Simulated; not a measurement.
**Sn2C: how the settings move a single-point run**

Question: which choices in the input matter for Sn2C? The cell is built on a prototype (ordering on diamond) and needn't be the phase found in nature.

Computed with an electronic-structure code (reference: DFT, PBEsol, plane waves, PAW, unless a step's input says otherwise).

1 further run of the same task is left out (for a known fault of the program).

### 1 The starting structure

The structure is trigonal, space group P-3m1 (No. 164). The conventional cell has a = 3.601 Å, b = 3.601 Å, c = 12.275 Å, α = 90.00°, β = 90.00°, γ = 120.00°. Around C (site symmetry 3m) lie 3 Sn at 2.08 Å. Sn (site symmetry 3m) has 3 C at 2.08 Å as nearest neighbours. Sn (site symmetry 3m) is surrounded by 1 Sn at 2.98 Å.

As a file:

```
C Sn
1.0
     3.60054    0.00000    0.00000
    -1.80027    3.11816    0.00000
     0.00000    0.00000   12.27453
C Sn
2 4
Cartesian
  1.8003 1.0394 4.9357
  0.0000 2.0788 7.3388
  0.0000 2.0788 4.8040
  0.0000 0.0000 10.7843
  0.0000 0.0000 1.4902
  1.8003 1.0394 7.4705
```

### 2 The reference run

Input file input.yaml:

```yaml
crystal:
  lattice:
    - [3.6005439949, 0.0, 0.0]
    - [-1.8002719975, 3.118162567, 0.0]
    - [0.0, 0.0, 12.2745322584]
  atoms:
    - { symbol: C, position: [0.6666666667, 0.3333333333, 0.4021125138] }
    - { symbol: Sn, position: [0.3333333333, 0.6666666667, 0.3913811216] }
    - { symbol: Sn, position: [0.0, 0.0, 0.8785931313] }
    - { symbol: C, position: [0.3333333333, 0.6666666667, 0.5978874862] }
    - { symbol: Sn, position: [0.0, 0.0, 0.1214068687] }
    - { symbol: Sn, position: [0.6666666667, 0.3333333333, 0.6086188784] }
kpoints:
  mp_grid: { grid: [6, 6, 2] }
hamiltonian:
  xc: pbesol
scf:
  occupations: { method: fermi_dirac, width: 0.02 }
  n_extra_bands: 5
output:
  forces: true
  stress: true
  eigenvalues: true
  write_density: true
  write_potential: true
  elf: true
  volumetric_format: npy
```

Run with:

```console
$ dft run input.yaml --threads 4 --pin off --max-ram 4608MiB --backend cpu --events-out ev --progress --plain --runs-dir out
```

From the output:

```text
[...]
Basis set: ecut = 420 eV, 2645 PW (Γ), exchange–correlation on 50×50×180 points (8 copies of the dense FFT grid, shifted against one another)
[...]
k-points: 14 of 72
[...]
SCF iter   1: F=—  HF=-24286.693816 eV  |F-HF|=—  |Δ(HF+E_count)|=         —  Δρ=6.47e-3  dr2=8.89e-2  ethr=1.77e-3  ⟨swp⟩=8.0  Hψ=2268  notcnv=0
preconditioner: auto → Kerker (q_TF=auto, 2.401 Å⁻¹)  [metal: Δε(μ)=0.026 eV  Ē_g=17.382 eV  σ=0.020 eV  W_gap=0.32  n_scr=38 (ndim 8)  ℏωp=25.3 eV  f_vac=0.000  D(μ)=7.36/eV (n_scr^D=66)]
SCF iter   2: F=—  HF=-24286.679783 eV  |F-HF|=—  |Δ(HF+E_count)|=   1.40e-2  Δρ=3.36e-3  dr2=4.22e-2  ethr=1.39e-4  ⟨swp⟩=2.2  Hψ=743  notcnv=0  defer=8
[...]
SCF iter   7: F=—  HF=-24286.671513 eV  |F-HF|=—  |Δ(HF+E_count)|=   8.88e-8  Δρ=8.77e-6  dr2=2.20e-7  ethr=3.66e-9  ⟨swp⟩=2.7  Hψ=875  notcnv=0  defer=8
SCF iter   8: F=-24286.671513 eV  HF=-24286.671513 eV  |F-HF|=5.95e-8  |Δ(HF+E_count)|=   3.14e-9  Δρ=3.50e-6  dr2=7.24e-8  ethr=1.56e-10  ⟨swp⟩=12.4  Hψ=3582  notcnv=0
[...]
SCF converged after 8 iterations
Free energy (F): -24286.671513 eV
[...]
E sigma→0 (E₀):  -24286.667211 eV
[...]
Fermi energy:    8.790156 eV
[...]
  P = ⅓ Tr σ = -1.0026 GPa (-10.026 kbar)
[...]
```

It took 3.6 s on 4 threads of Arm Neoverse N1, shared host; peak memory 0.47 GiB.

### 3 Changing settings: ecutwfc 350

Edit input.yaml of step 2 so:

```diff
@@ -23,5 +23,3 @@
   eigenvalues: true
-  write_density: true
-  write_potential: true
-  elf: true
-  volumetric_format: npy
+basis:
+  ecutwfc: 350
```

Run with:

```console
$ dft run input.yaml --threads 4 --pin off --max-ram 4608MiB --backend cpu --events-out ev --progress --plain --runs-dir out
```

The log of the run:

```text
Warning: basis.ecutwfc = 350 eV is below the records' recommended 420 eV, and the density's cutoff is lower with it unless basis.ecutrho_ratio is high enough to keep the records' density cutoff: compare with a run at a higher cutoff
Warning: RAYON_NUM_THREADS=4 ignored (pool sized by the plan → 4); use --threads N
scf.n_extra_bands = 5 over 32 filled bands (N_el = 64.0): the run solves 37 bands
Engine: dft, aarch64-unknown-linux-gnu
Pseudopotentials: kind: paw
Pseudopotential: C, paw, valence charge 4, recommended cutoff 420 eV (normal), C.paw
Pseudopotential: Sn, paw, valence charge 14, recommended cutoff 420 eV (normal), Sn.paw
Functional definition: PBEsol
  exchange = pbesol_x
  correlation = pbesol_c
Crystal: 6 atoms, lattice volume = 137.807 Å³
Basis set: ecut = 350 eV, 2101 PW (Γ), exchange–correlation on 48×48×150 points (8 copies of the dense FFT grid, shifted against one another)
Bands: 37, of which v1, the nominal top of the filled ones, is band 32 counted from 1 (31 counted from 0)
Symmetry: 12 space group operations
Space group: P-3m1 (ITA 164), of the structure as read, at distance tolerance 5.2e-5 Å
k-points: 14 of 72
Non-local potential: C, projectors of the file, l = 0: 2, l = 1: 2, l = 2: 1
Non-local potential: Sn, projectors of the file, l = 0: 2, l = 1: 2, l = 2: 2, l = 3: 2
PAW form: soft (Blöchl's): semilocal exchange-correlation on the pseudo side does not see the compensation charge
PAW frozen core: C, regenerated for the run's functional, and the local potential with it (the file was generated under x = pbe(κ = 0.804, μ = 0.2195149727645171), c = pbe(β = 0.06672455060314922))
PAW frozen core: Sn, regenerated for the run's functional, and the local potential with it (the file was generated under x = pbe(κ = 0.804, μ = 0.2195149727645171), c = pbe(β = 0.06672455060314922))
PAW one-centre angular grid: C, 110 points (default); XC on 64 Gauss nodes
PAW one-centre angular grid: Sn, 590 points (default); XC on 64 Gauss nodes
Initial density: superposition of atomic densities (neutral atoms: chi_scale 0, normalization atom), corrected by the library's trained network
Initial wavefunctions: pseudopotential atomic-orbital guess
Functional: x = pbesol(κ = 0.804, μ = 0.12345679012345678), c = pbesol(β = 0.046)
SCF iter   1: F=—  HF=-24286.617037 eV  |F-HF|=—  |Δ(HF+E_count)|=         —  Δρ=7.14e-3  dr2=9.65e-2  ethr=1.77e-3  ⟨swp⟩=8.0  Hψ=2312  notcnv=0
preconditioner: auto → Kerker (q_TF=auto, 2.401 Å⁻¹)  [metal: Δε(μ)=0.018 eV  Ē_g=17.384 eV  σ=0.020 eV  W_gap=0.22  n_scr=38 (ndim 8)  ℏωp=25.3 eV  f_vac=0.000  D(μ)=7.64/eV (n_scr^D=66)]
SCF iter   2: F=—  HF=-24286.601778 eV  |F-HF|=—  |Δ(HF+E_count)|=   1.53e-2  Δρ=3.63e-3  dr2=4.13e-2  ethr=1.51e-4  ⟨swp⟩=2.1  Hψ=726  notcnv=0  defer=8
SCF iter   3: F=—  HF=-24286.594179 eV  |F-HF|=—  |Δ(HF+E_count)|=   7.60e-3  Δρ=9.86e-4  dr2=8.21e-3  ethr=6.45e-5  ⟨swp⟩=2.1  Hψ=715  notcnv=0  defer=8
SCF iter   4: F=—  HF=-24286.593253 eV  |F-HF|=—  |Δ(HF+E_count)|=   9.26e-4  Δρ=3.11e-4  dr2=9.03e-4  ethr=1.28e-5  ⟨swp⟩=2.0  Hψ=706  notcnv=0  defer=8
SCF iter   5: F=—  HF=-24286.593209 eV  |F-HF|=—  |Δ(HF+E_count)|=   4.39e-5  Δρ=9.62e-5  dr2=2.35e-5  ethr=1.41e-6  ⟨swp⟩=1.6  Hψ=523  notcnv=0  defer=8
SCF iter   6: F=—  HF=-24286.593172 eV  |F-HF|=—  |Δ(HF+E_count)|=   3.69e-5  Δρ=3.37e-5  dr2=2.32e-6  ethr=3.67e-8  ⟨swp⟩=2.1  Hψ=901  notcnv=0  defer=8
SCF iter   7: F=—  HF=-24286.593172 eV  |F-HF|=—  |Δ(HF+E_count)|=   1.28e-7  Δρ=9.58e-6  dr2=2.51e-7  ethr=3.62e-9  ⟨swp⟩=3.0  Hψ=927  notcnv=0  defer=8
SCF iter   8: F=-24286.593172 eV  HF=-24286.593172 eV  |F-HF|=3.56e-8  |Δ(HF+E_count)|=   1.19e-8  Δρ=3.72e-6  dr2=5.14e-8  ethr=1.56e-10  ⟨swp⟩=8.1  Hψ=2265  notcnv=0
SCF 1 converged in 8 iterations: F = -24286.593172 eV  dr2 = 5.14e-8
SCF converged after 8 iterations
Free energy (F): -24286.593172 eV
Harris-Foulkes:  -24286.593172 eV  (|F-HF|=3.56e-8)
Internal energy: -24286.584550 eV  (E = F + TS)
E sigma→0 (E₀):  -24286.588861 eV
Entropy (-TS):   -0.008622 eV (-1.437 meV/atom)
Fermi energy:    8.793518 eV
--- Per-component energies (eV) ---
  E_band       = -418.023479
  E_kinetic    = 920.510635
  E_local      = -4714.825037  (includes V_loc(G=0)·N_el)
  E_nonlocal   = -66.516308
  E_hartree    = 2691.765268
  E_xc         = -1607.401436
  E_vxc        = -500.272538  (∫ρ·V_xc dr)
  E_paw        = -16456.217777  (= ΣΔE_a)
  E_vpaw       = -1440.442025  (= ΣTr[D̂ρ^β])
  E_aug_tail   = 0.000047  (compensation charges beyond the density's cutoff)
  E_ewald      = -5055.081504
  E_core_change = 1.181560  (= ΣΔE_core)
  E_smearing   = -0.008622  (= −TS)
  E_closure    = 0.000000  (closes the sum)
  Σ components = -24286.593172   (vs F -24286.593172, Δ=0.00e0)
--- Forces (eV/Å), atoms counted from 1 ---
  atom   1  C     -0.00000000     0.00000000     0.05862648
  atom   2  Sn     0.00000000     0.00000000    -0.12947220
  atom   3  Sn    -0.00000000    -0.00000000    -0.30356746
  atom   4  C      0.00000000    -0.00000000    -0.05862648
  atom   5  Sn     0.00000000     0.00000000     0.30356746
  atom   6  Sn    -0.00000000    -0.00000000     0.12947220
  max |Σ_I F_I| component: 7.37e-17 eV/Å
--- Stress (GPa, compression-positive) ---
       -1.043026       0.000000       0.000000
        0.000000      -1.043026      -0.000000
        0.000000      -0.000000      -0.738126
  P = ⅓ Tr σ = -0.9414 GPa (-9.414 kbar)
--- Band table (eV; the first three rows and the last of 14) ---
  k-point 0: bands = ["-12.8356", "-12.7518", "-12.6965", "-12.6965", "-12.6804", "-12.6804", "-12.6676", "-12.5940", "-12.5940", "-12.5846", "-12.5846", "-12.5793", "-12.5793", "-12.5482", "-12.5482", "-12.5353", "-12.5353", "-12.4749", "-12.4749", "-12.4588", "-5.3489", "-3.2521", "-0.5405", "1.2282", "3.4521", "6.5618", "6.9001", "6.9976", "6.9976", "7.9205", "7.9205", "10.0859", "10.1953", "10.9764", "13.5456", "13.5456", "14.1731"]
  k-point 1: bands = ["-12.8356", "-12.7518", "-12.6965", "-12.6965", "-12.6803", "-12.6803", "-12.6676", "-12.5935", "-12.5935", "-12.5859", "-12.5859", "-12.5785", "-12.5785", "-12.5460", "-12.5460", "-12.5376", "-12.5376", "-12.4747", "-12.4747", "-12.4588", "-5.3486", "-3.2552", "-0.4861", "1.0530", "3.9334", "5.4588", "6.9979", "6.9979", "7.8891", "7.9221", "7.9221", "9.2325", "10.6636", "11.8718", "13.1062", "13.6000", "13.6000"]
  k-point 2: bands = ["-12.8254", "-12.7353", "-12.6898", "-12.6773", "-12.6701", "-12.6590", "-12.6452", "-12.5967", "-12.5913", "-12.5865", "-12.5810", "-12.5740", "-12.5666", "-12.5561", "-12.5509", "-12.5490", "-12.5350", "-12.4820", "-12.4765", "-12.4465", "-4.9708", "-2.9229", "-0.1393", "1.6209", "3.8525", "4.4722", "5.8531", "6.3532", "7.4036", "7.4287", "7.6024", "10.5596", "10.9263", "11.2680", "11.3776", "12.3068", "12.7963"]
  k-point 13: bands = ["-12.7407", "-12.7407", "-12.6564", "-12.6339", "-12.6339", "-12.6267", "-12.5943", "-12.5943", "-12.5723", "-12.5723", "-12.5670", "-12.5557", "-12.5557", "-12.5557", "-12.5478", "-12.5478", "-12.5386", "-12.4944", "-12.4944", "-12.4064", "-1.7701", "-1.7701", "1.2067", "1.2067", "2.4423", "2.6940", "4.1884", "4.4536", "6.8966", "6.8966", "6.9794", "6.9794", "8.6728", "8.6728", "9.0462", "11.3229", "11.3229"]
```

It took 2 s on 4 threads of Arm Neoverse N1, shared host; peak memory 0.42 GiB.

Changing the cutoff moves the energy by +13.1 meV/atom. The lower cutoff gives the higher energy: the smaller basis describes the state less well. The log warns that the cutoff is under what these potentials recommend, so the shift is basis error.

### 4 Changed: mp_grid.grid [4, 4, 4]

Edit input.yaml of step 2 so:

```diff
@@ -13,3 +13,3 @@
 kpoints:
-  mp_grid: { grid: [6, 6, 2] }
+  mp_grid: { grid: [4, 4, 4] }
 hamiltonian:
@@ -23,5 +23 @@
   eigenvalues: true
-  write_density: true
-  write_potential: true
-  elf: true
-  volumetric_format: npy
```

Run with:

```console
$ dft run input.yaml --threads 4 --pin off --max-ram 4608MiB --backend cpu --events-out ev --progress --plain --runs-dir out
```

The log of the run (excerpt; [...] marks lines left out):

```text
Warning: RAYON_NUM_THREADS=4 ignored (pool sized by the plan → 4); use --threads N
scf.n_extra_bands = 5 over 32 filled bands (N_el = 64.0): the run solves 37 bands
[...]
[... 4 set-up lines as earlier in the session ...]
[...]
Crystal: 6 atoms, lattice volume = 137.807 Å³
Basis set: ecut = 420 eV, 2645 PW (Γ), exchange–correlation on 50×50×180 points (8 copies of the dense FFT grid, shifted against one another)
Bands: 37, of which v1, the nominal top of the filled ones, is band 32 counted from 1 (31 counted from 0)
[... 2 set-up lines as earlier in the session ...]
k-points: 13 of 64
[...]
SCF iter   1: F=—  HF=-24286.278461 eV  |F-HF|=—  |Δ(HF+E_count)|=         —  Δρ=6.24e-3  dr2=7.88e-2  ethr=1.77e-3  ⟨swp⟩=8.2  Hψ=2224  notcnv=0
[...]
SCF iter   8: F=-24286.259022 eV  HF=-24286.259022 eV  |F-HF|=1.96e-8  |Δ(HF+E_count)|=   6.10e-8  Δρ=3.47e-6  dr2=4.89e-8  ethr=1.56e-10  ⟨swp⟩=8.8  Hψ=2050  notcnv=0
[...]
SCF converged after 8 iterations
Free energy (F): -24286.259022 eV
[...]
E sigma→0 (E₀):  -24286.252460 eV
Entropy (-TS):   -0.013124 eV (-2.187 meV/atom)
Fermi energy:    8.674841 eV
[...]
--- Forces (eV/Å), atoms counted from 1 ---
  atom   1  C     -0.00000000    -0.00000000     0.12266465
  atom   2  Sn     0.00000000    -0.00000000    -0.09520770
  atom   3  Sn    -0.00000000    -0.00000000    -0.37125822
  atom   4  C      0.00000000     0.00000000    -0.12266465
  atom   5  Sn     0.00000000     0.00000000     0.37125822
  atom   6  Sn    -0.00000000    -0.00000000     0.09520770
[...]
--- Stress (GPa, compression-positive) ---
       -0.264806      -0.000000      -0.000000
       -0.000000      -0.264806      -0.000000
       -0.000000      -0.000000      -1.660292
  P = ⅓ Tr σ = -0.7300 GPa (-7.300 kbar)
--- Band table (eV; the first three rows and the last of 13) ---
[...]
```

It took 2.6 s on 4 threads of Arm Neoverse N1, shared host; peak memory 0.46 GiB.

Changing the k-point mesh moves the energy by +68.7 meV/atom, and the largest force goes from 0.30 to 0.37 eV/Å. The energy is not variational in the mesh, so the sign tells nothing.

(Part 1 of 2 ends here.)
